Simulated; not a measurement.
# RbSr: a trial structure relaxed, part 2 of 2

Aim: relax a trial structure of RbSr and see where it ends.

DFT PBE, scalar-relativistic, plane waves, PAW.

### Step 4. Relaxation on the finer mesh

The end of the coarse run is made exact in the group found at a tolerance of 0.06 Å and reduced to its primitive cell.

input.yaml

```yaml
crystal:
  lattice:
    - [0.0, 4.1915069739, 4.1915069739]
    - [4.1915069739, 0.0, 4.1915069739]
    - [4.1915069739, 4.1915069739, 0.0]
  atoms:
    - { symbol: Rb, position: [0.5, 0.5, 0.5] }
    - { symbol: Sr, position: [0.0, 0.0, 0.0] }
basis:
  ecutwfc: 420
kpoints:
  mp_grid: { grid: [12, 12, 12] }
hamiltonian:
  xc: pbe
scf:
  occupations: { method: gaussian, width: 0.1 }
output:
  forces: true
  stress: true
  eigenvalues: true
relax:
  adjacent_minimum: "off"
  f_tol: 0.01
  max_steps: 80
  cell: { stress_tol: 0.05 }
```

Run with:

```console
> dft run input.yaml --threads 1 --pin off --max-ram 2560MiB --backend cpu --events-out ev --progress --plain --runs-dir out
```

The log of the run, cut to the lines that bear on the results:

```text
Warning: RAYON_NUM_THREADS=1 ignored (pool sized by the plan → 1); use --threads N
[...]
Pseudopotentials: kind: paw
Pseudopotential: Rb, paw, valence charge 9, recommended cutoff 420 eV (normal), Rb.paw
Pseudopotential: Sr, paw, valence charge 10, recommended cutoff 420 eV (normal), Sr.paw
Functional definition: PBE
[...]
Crystal: 2 atoms, lattice volume = 147.279 Å³
Basis set: ecut = 420 eV, 2891 PW (Γ), exchange–correlation on 80×80×80 points (8 copies of the dense FFT grid, shifted against one another)
Bands: 14, of which v1, the nominal top of the filled ones, is band 10 counted from 1 (9 counted from 0)
Symmetry: 48 space group operations
Space group: Fm-3m (ITA 225), of the structure as read, at distance tolerance 5.3e-5 Å
k-points: 72 of 1728
[...]
SCF iter   1: F=—  HF=-6810.677520 eV  |F-HF|=—  |Δ(HF+E_count)|=         —  Δρ=9.96e-4  dr2=2.38e-3  ethr=1.77e-3  ⟨swp⟩=8.6  Hψ=7415  notcnv=0
[...]
--- Stress (GPa, compression-positive) ---
        0.010363       0.000000       0.000000
        0.000000       0.010363       0.000000
        0.000000       0.000000       0.010363
  P = ⅓ Tr σ = 0.0104 GPa (0.104 kbar)
--- Band table (eV; the first three rows and the last of 72) ---
  k-point 0: bands = ["-35.1754", "-25.8586", "-17.1124", "-17.1124", "-17.1124", "-9.9642", "-9.9642", "-9.9642", "0.0085", "3.5941", "3.5941", "3.5941", "3.8378", "3.8378"]
[...]
--- Relaxed structure (3 steps of the walk, 3 accepted, 1 SCFs on fresh bases) ---
  F+E_penalty+E_count = -6810.69267648 eV   max|allowed force component| = 7.486e-30 eV/Å   (the final SCF, on the basis selected at the relaxed cell)
  cell:  # Å, volume = 159.8084 Å³
    - [1.1337202773192683e-33, 4.307148997804858, 4.307148997804858]
    - [4.307148997804858, -1.9680874477059208e-33, 4.307148997804858]
    - [4.307148997804858, 4.307148997804858, 5.7641396122131366e-33]
  atoms:
    - { symbol: Rb, position: [0.5, 0.5, 0.5] }
    - { symbol: Sr, position: [4.786290578034591e-37, -2.632459809129235e-36, -4.0683469766611785e-36] }
```

Wall time 34 s (1 thread of Arm Neoverse V1, shared host); peak memory 0.48 GiB.

The steps of the relaxation:

| step | E - E(step 1) (eV/cell) | largest force component (eV/Å) | pressure (GPa) | volume (Å³) |
| --- | --- | --- | --- | --- |
| 1 | 0.0000 | 0.0000 | 0.30 | 147.28 |
| 2 | -0.0029 | 0.0000 | 0.25 | 148.97 |
| 3 | -0.0114 | 0.0000 | 0.01 | 159.81 |
| 4 | -0.0115 | 0.0000 | 0.01 | 159.81 |

Step 1 is the start. Step 4 repeats the geometry before it on a plane-wave basis chosen anew for that cell, so its energy need not be comparable with the rows above.

Lengths and angles in the start's conventional setting:

|  | before | after | change |
| --- | --- | --- | --- |
| a (Å) | 8.383 | 8.614 | +2.8 % |
| b (Å) | 8.383 | 8.614 | +2.8 % |
| c (Å) | 8.383 | 8.614 | +2.8 % |
| volume (Å³/atom) | 73.64 | 79.90 | +8.5 % |
| shortest distance (Å) | 4.192 | 4.307 | +2.8 % |
| space group (0.01 Å) | Fm-3m | Fm-3m | same |

The run keeps the 48 symmetry operations of the start, so it could not have lowered the symmetry.

### Step 5. Variant: xc lda

input.yaml

```yaml
crystal:
  lattice:
    - [0.0, 4.3071489978, 4.3071489978]
    - [4.3071489978, 0.0, 4.3071489978]
    - [4.3071489978, 4.3071489978, 0.0]
  atoms:
    - { symbol: Rb, position: [0.5, 0.5, 0.5] }
    - { symbol: Sr, position: [0.0, 0.0, 0.0] }
basis:
  ecutwfc: 420
kpoints:
  mp_grid: { grid: [12, 12, 12] }
hamiltonian:
  xc: lda
scf:
  occupations: { method: gaussian, width: 0.1 }
output:
  forces: true
  eigenvalues: true
  stress: true
```

Run with:

```console
> dft run input.yaml --threads 1 --pin off --max-ram 2560MiB --backend cpu --events-out ev --progress --plain --runs-dir out
```

The log of the run, cut to the lines that bear on the results:

```text
Warning: RAYON_NUM_THREADS=1 ignored (pool sized by the plan → 1); use --threads N
[...]
[... 3 set-up lines as earlier in the session ...]
Functional definition: SPW92
[...]
Crystal: 2 atoms, lattice volume = 159.808 Å³
Basis set: ecut = 420 eV, 3119 PW (Γ)
Bands: 14, of which v1, the nominal top of the filled ones, is band 10 counted from 1 (9 counted from 0)
[... 1 set-up line as earlier in the session ...]
Space group: Fm-3m (ITA 225), of the structure as read, at distance tolerance 5.4e-5 Å
k-points: 72 of 1728
[...]
SCF iter   1: F=—  HF=-6614.120484 eV  |F-HF|=—  |Δ(HF+E_count)|=         —  Δρ=2.89e-3  dr2=5.17e-3  ethr=1.77e-3  ⟨swp⟩=8.6  Hψ=7496  notcnv=0
[...]
SCF iter   6: F=-6614.121812 eV  HF=-6614.121812 eV  |F-HF|=1.37e-9  |Δ(HF+E_count)|=   4.17e-7  Δρ=6.47e-6  dr2=7.33e-8  ethr=5.26e-10  ⟨swp⟩=5.9  Hψ=6311  notcnv=0
[...]
SCF converged after 6 iterations
Free energy (F): -6614.121812 eV
[...]
E sigma→0 (E₀):  -6614.115001 eV
Entropy (-TS):   -0.013622 eV (-6.811 meV/atom)
Fermi energy:    2.517699 eV
[...]
--- Forces (eV/Å), atoms counted from 1 ---
  atom   1  Rb     0.00000000     0.00000000    -0.00000000
  atom   2  Sr    -0.00000000    -0.00000000    -0.00000000
[...]
--- Stress (GPa, compression-positive) ---
       -0.489566       0.000000       0.000000
        0.000000      -0.489566      -0.000000
        0.000000       0.000000      -0.489566
  P = ⅓ Tr σ = -0.4896 GPa (-4.896 kbar)
--- Band table (eV; the first three rows and the last of 72) ---
  k-point 0: bands = ["-35.2467", "-26.0370", "-17.2032", "-17.2032", "-17.2032", "-10.1383", "-10.1383", "-10.1383", "-0.2130", "3.3805", "3.3805", "3.3805", "3.5753", "3.5753"]
[...]
```

Run time: 7.3 s. Hardware: 1 thread of Arm Neoverse V1, shared host; peak memory 0.42 GiB.

```csv
run,ending,energy change,pressure (GPa),gap (eV),force (eV/Å),cycles,time
step 4,converged,-,0.0,0.00,0.00,-,34 s
variant,converged,not comparable,-0.5,0.00,0.00,6,7.3 s
```

A change of functional puts the total energy on another scale; the pressure goes from 0.0 to -0.5 GPa.

### Step 6. Relaxation repeated from the relaxed cell

Changes to input.yaml since step 4:

```diff
@@ -2,5 +2,5 @@
   lattice:
-    - [0.0, 4.1915069739, 4.1915069739]
-    - [4.1915069739, 0.0, 4.1915069739]
-    - [4.1915069739, 4.1915069739, 0.0]
+    - [0.0, 4.3071489978, 4.3071489978]
+    - [4.3071489978, 0.0, 4.3071489978]
+    - [4.3071489978, 4.3071489978, 0.0]
   atoms:
```

Run with:

```console
> dft run input.yaml --threads 1 --pin off --max-ram 2560MiB --backend cpu --events-out ev --progress --plain --runs-dir out
```

The log of the run, cut to the lines that bear on the results:

```text
Warning: RAYON_NUM_THREADS=1 ignored (pool sized by the plan → 1); use --threads N
[...]
[... 4 set-up lines as earlier in the session ...]
[...]
Crystal: 2 atoms, lattice volume = 159.808 Å³
Basis set: ecut = 420 eV, 3119 PW (Γ), exchange–correlation on 90×90×90 points (8 copies of the dense FFT grid, shifted against one another)
Bands: 14, of which v1, the nominal top of the filled ones, is band 10 counted from 1 (9 counted from 0)
[... 2 set-up lines as earlier in the session ...]
k-points: 72 of 1728
[...]
SCF iter   1: F=—  HF=-6810.686795 eV  |F-HF|=—  |Δ(HF+E_count)|=         —  Δρ=1.11e-3  dr2=3.32e-3  ethr=1.77e-3  ⟨swp⟩=8.9  Hψ=7527  notcnv=0
[...]
--- Forces (eV/Å), atoms counted from 1 ---
  atom   1  Rb     0.00000000    -0.00000000     0.00000000
  atom   2  Sr    -0.00000000     0.00000000    -0.00000000
[...]
--- Stress (GPa, compression-positive) ---
        0.010363      -0.000000       0.000000
       -0.000000       0.010363       0.000000
       -0.000000       0.000000       0.010363
  P = ⅓ Tr σ = 0.0104 GPa (0.104 kbar)
--- Band table (eV; the first three rows and the last of 72) ---
  k-point 0: bands = ["-35.1754", "-25.8585", "-17.1124", "-17.1124", "-17.1124", "-9.9642", "-9.9642", "-9.9642", "0.0085", "3.5941", "3.5941", "3.5941", "3.8378", "3.8378"]
[...]
--- Relaxed structure (1 steps of the walk, 1 accepted, 1 SCFs on fresh bases) ---
  F+E_penalty+E_count = -6810.69267648 eV   max|allowed force component| = 2.013e-29 eV/Å   (the final SCF, on the basis selected at the relaxed cell)
  cell:  # Å, volume = 159.8084 Å³
    - [0.0, 4.3071489978, 4.3071489978]
    - [4.3071489978, 0.0, 4.3071489978]
    - [4.3071489978, 4.3071489978, 0.0]
  atoms:
    - { symbol: Rb, position: [0.5, 0.5, 0.5] }
    - { symbol: Sr, position: [0.0, 0.0, 0.0] }
```

It took 20 s on 1 thread of Arm Neoverse V1, shared host; peak memory 0.48 GiB.

Step by step:

| step | energy from step 1 (eV/cell) | largest force component (eV/Å) | pressure (GPa) | volume (Å³) |
| --- | --- | --- | --- | --- |
| 1 | 0.0000 | 0.0000 | 0.01 | 159.81 |
| 2 | 0.0000 | 0.0000 | 0.01 | 159.81 |

Step 1 is the start. Step 2 repeats the geometry before it on a plane-wave basis chosen anew for that cell, so its energy need not be comparable with the rows above.

Lengths and angles in the start's conventional setting:

|  | before | after | change |
| --- | --- | --- | --- |
| a (Å) | 8.614 | 8.614 | 0.0 % |
| b (Å) | 8.614 | 8.614 | 0.0 % |
| c (Å) | 8.614 | 8.614 | 0.0 % |
| volume (Å³/atom) | 79.90 | 79.90 | 0.0 % |
| shortest distance (Å) | 4.307 | 4.307 | 0.0 % |
| space group (0.01 Å) | Fm-3m | Fm-3m | same |

The run keeps the 48 symmetry operations of the start, so it could not have lowered the symmetry.

### Step 7. Summary of results

This closing draws on all 2 parts. Changes of volume or cell count from the first structure of part 1.

```
                              quantity                                                                      value
symmetry at the end (tolerance 0.05 Å)                                                space group Fm-3m (No. 225)
                     conventional cell  a = 8.614 Å, b = 8.614 Å, c = 8.614 Å, α = 90.00°, β = 90.00°, γ = 90.00°
                                volume                                                              79.90 Å³/atom
              energy over the elements                                                              +0.44 eV/atom
                       gap on the mesh                                                               none (metal)
```

What this shows: The space group Fm-3m (No. 225) is kept, and the volume per atom grows by 120.7 % from the first guess. With a positive formation energy it can't be a ground state. No finished test with a distortion of lower symmetry is shown, so the end may be a saddle point.
